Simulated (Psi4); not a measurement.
# PBE0/6-31G(d) (spherical functions) run of C2H6AlN (SMILES CC#[N+][AlH3-])

Aim: the energy change on altering one bond length of C2H6AlN at PBE0/6-31G* (spherical functions), from 2 runs. 

The calculation is run with Psi4 1.11.

13 further runs of the same task are left out: 10 that didn't finish, 3 set aside as unsound or not needed.

## Step 1: The structure to begin with

The species is C2H6AlN (10 atoms), meant as a singlet with charge 0. As SMILES, `CC#[N+][AlH3-]`. The shape is that of a PBE0-D4/def2-TZVP optimisation.

Bond lengths: C1–C2 1.442 Å, C2–N3 1.143 Å, N3–Al4 2.024 Å, C1–H5 1.091 Å, C1–H6 1.091 Å, C1–H7 1.091 Å, Al4–H8 1.600 Å, Al4–H9 1.600 Å, Al4–H10 1.600 Å. Some angles: C1–C2–N3 180.0°, C2–N3–Al4 179.8°, C2–C1–H5 109.6°, C2–C1–H6 109.7°, C2–C1–H7 109.6°, N3–Al4–H8 99.2°, N3–Al4–H9 99.2°, N3–Al4–H10 99.2°, H5–C1–H6 109.3°, H5–C1–H7 109.3°.

## Step 2: Energy and gradient at PBE0/6-31G(d) (spherical functions)

Input file input.inp:

```
memory 2200 mb

molecule {
  0 1
  C     -1.88878126     2.91830405    -2.29904080
  C     -0.65101065     1.00816889    -0.80199977
  N      0.33126899    -0.50587968     0.38550413
  Al     2.07794285    -3.17908626     2.49047006
  H     -2.83251049     4.26794645    -1.05824663
  H     -3.28509990     2.03542401    -3.53322094
  H     -0.49340749     3.90984335    -3.44875018
  H      1.01686163    -5.65235981     1.11229280
  H      0.92785553    -2.48895828     5.20052629
  H      4.95353909    -2.40996773     1.95813421
  units bohr
  symmetry c1
}

set basis 6-31G*
set reference rks
set puream true
set e_convergence 1e-09
set d_convergence 1e-08
set scf_type pk
set dft_radial_points 99
set dft_spherical_points 590

energy_value, wavefunction = gradient("pbe0", return_wfn=True)
```

Command:

```bash
$ psi4 input.inp input.out -n 1
```

input.out:

```text
[...]
  Running in c1 symmetry.
[...]
  Nuclear repulsion =  131.584283595478723
[...]
  Multiplicity = 1
[...]
  Nalpha       = 19
  Nbeta        = 19
[...]
    Number of basis functions: 72
[...]
   @RKS iter   1:  -376.48220537372322   -6.50824e-01   8.53780e-03 ADIIS/DIIS
[...]
   @RKS iter  10:  -376.67800357441217   -3.44471e-11   6.21111e-09 DIIS
[...]
    Orbital Energies [Eh]
    ---------------------
    Doubly Occupied:
       1A    -56.092784     2A    -14.468682     3A    -10.350992
       4A    -10.317296     5A     -4.121823     6A     -2.654622
       7A     -2.648837     8A     -2.648835     9A     -1.010961
      10A     -0.851426    11A     -0.588907    12A     -0.524907
      13A     -0.524888    14A     -0.523695    15A     -0.414922
      16A     -0.414918    17A     -0.350541    18A     -0.261094
      19A     -0.261080
[...]
  @RKS Final Energy:  -376.67800357441217
   => Energetics <=
    Nuclear Repulsion Energy =            131.5842835954787233
    One-Electron Energy =                -777.8145278933242253
    Two-Electron Energy =                 298.5582152604373505
    DFT Exchange-Correlation Energy =     -29.0059745370040112
    Empirical Dispersion Energy =           0.0000000000000000
    VV10 Nonlocal Energy =                  0.0000000000000000
    Total Energy =                       -376.6780035744121733
[...]
 Multipole Moments:
 ------------------------------------------------------------------------------------
     Multipole            Electronic (a.u.)      Nuclear  (a.u.)        Total (a.u.)
 ------------------------------------------------------------------------------------
 L = 1.  Multiply by 2.5417464519 to convert [e a0] to [Debye]
 Dipole X            :          0.4526166           -1.9450842           -1.4924676
 Dipole Y            :         -0.7117702            3.0049627            2.2931926
 Dipole Z            :          0.5522667           -2.3539534           -1.8016867
 Magnitude           :                                                    3.2760138
[...]
  -Total Gradient:
     Atom            X                  Y                   Z
    ------   -----------------  -----------------  -----------------
       1        0.000789888505    -0.001151415660     0.000984165374
       2        0.008585275003    -0.013235404882     0.010371866666
       3       -0.009671644740     0.014870051344    -0.011678125947
       4       -0.001097186007     0.001666758369    -0.001315976019
       5        0.001078429857    -0.001567528091    -0.000739963703
       6        0.001425841365     0.000323910557     0.001344198028
       7       -0.000910780826    -0.001257532767     0.001291254021
       8        0.000684985079     0.001367581398     0.000875523293
       9        0.000729304277    -0.000487333605    -0.001510650864
      10       -0.001612550945    -0.000530982927     0.000379234025
[...]
```

It took 15 s on 1 thread of Intel Xeon 6975P-C (Granite Rapids), shared host; peak memory 1.2 GiB.

## Step 3: The distorted shape at the same level

Input file job.inp:

```
memory 2.2 GB

molecule {
  C     -1.110281     1.465580    -1.125322
  C     -0.455281     0.454780    -0.333122
  N      0.064519    -0.346420     0.295278
  Al     0.988819    -1.761020     1.409178
  H     -1.609681     2.179780    -0.468722
  H     -1.849181     0.998380    -1.778422
  H     -0.261100     2.069000    -1.825000
  H      0.427319    -3.069820     0.679878
  H      0.380219    -1.395820     2.843278
  H      2.510519    -1.354020     1.127478
  symmetry c1
}

set globals {
  basis 6-31G*
  puream true
  e_convergence 1e-09
  d_convergence 1e-08
  scf_type pk
  dft_radial_points 99
  dft_spherical_points 590
}

E, wfn = gradient('pbe0', return_wfn=True)
oeprop(wfn, 'QUADRUPOLE', 'LOWDIN_CHARGES', 'WIBERG_LOWDIN_INDICES')
print_variables()
```

Command:

```bash
$ psi4 -i job.inp -o job.out -n 1
```

job.out, shortened:

```text
[...]
  Running in c1 symmetry.
[...]
  Nuclear repulsion =  131.009592753373170
[...]
  Multiplicity = 1
[...]
  Nalpha       = 19
  Nbeta        = 19
[...]
    Number of basis functions: 72
[...]
   @RKS iter   1:  -376.46698753472492   -6.94329e-01   8.48546e-03 ADIIS/DIIS
[...]
   @RKS iter  10:  -376.66586763704044   -4.49631e-11   6.44727e-09 DIIS
[...]
    Orbital Energies [Eh]
    ---------------------
    Doubly Occupied:
       1A    -56.092813     2A    -14.468651     3A    -10.351149
       4A    -10.331534     5A     -4.121849     6A     -2.654646
       7A     -2.648866     8A     -2.648860     9A     -1.010818
      10A     -0.843072    11A     -0.584639    12A     -0.524893
      13A     -0.523733    14A     -0.503877    15A     -0.414852
      16A     -0.409676    17A     -0.350567    18A     -0.261120
      19A     -0.261089
[...]
  @RKS Final Energy:  -376.66586763704044
   => Energetics <=
    Nuclear Repulsion Energy =            131.0095927533731697
    One-Electron Energy =                -776.7174065848321334
    Two-Electron Energy =                 298.0083558031562916
    DFT Exchange-Correlation Energy =     -28.9664096087378020
    Empirical Dispersion Energy =           0.0000000000000000
    VV10 Nonlocal Energy =                  0.0000000000000000
    Total Energy =                       -376.6658676370404351
[...]
  -Total Gradient:
     Atom            X                  Y                   Z
    ------   -----------------  -----------------  -----------------
       1       -0.042356750522    -0.030557881101     0.035404863942
       2        0.008038536259    -0.016396088715     0.013323819199
       3       -0.010109749630     0.015716733951    -0.012373289913
       4       -0.000968851641     0.001636447365    -0.001279501033
       5       -0.000752820571    -0.003024626139     0.000487071295
       6       -0.000322464518    -0.000721012268     0.003027964829
       7        0.046709636787     0.033014104875    -0.038335529091
       8        0.000670196230     0.001373140341     0.000868637690
       9        0.000714705295    -0.000483752017    -0.001519352015
      10       -0.001621044039    -0.000558940176     0.000396770156
[...]
 Multipole Moments:
[...]
```

Wall time 14 s (1 thread of Intel Xeon 6975P-C (Granite Rapids), shared host); peak memory 1.2 GiB.

## Step 4: What came out

At PBE0/6-31G* (spherical functions):

```
                                                         quantity          value
                                        first shape: total energy  -376.67800 Eh
                                       first shape: dipole moment         8.33 D
                                         first shape: HOMO energy       -7.10 eV
                                         first shape: LUMO energy       -0.57 eV
                                       first shape: HOMO–LUMO gap        6.53 eV
                            first shape: largest force on an atom     1.092 eV/Å
                                    distorted shape: total energy  -376.66587 Eh
                                   distorted shape: dipole moment         8.32 D
                                     distorted shape: HOMO energy       -7.10 eV
                                     distorted shape: LUMO energy       -0.87 eV
                                   distorted shape: HOMO–LUMO gap        6.24 eV
                        distorted shape: largest force on an atom     3.541 eV/Å
energy change with the C1–H7 bond stretched from 1.091 to 1.255 Å       0.330 eV
```

With the C1–H7 bond stretched from 1.091 to 1.255 Å the energy rises by 0.33 eV (31.9 kJ/mol). The first shape isn't relaxed at this level, so the change isn't measured from a minimum. The largest force (first shape) is 1.09 eV/Å: the shape isn't a stationary point for this species at this level.
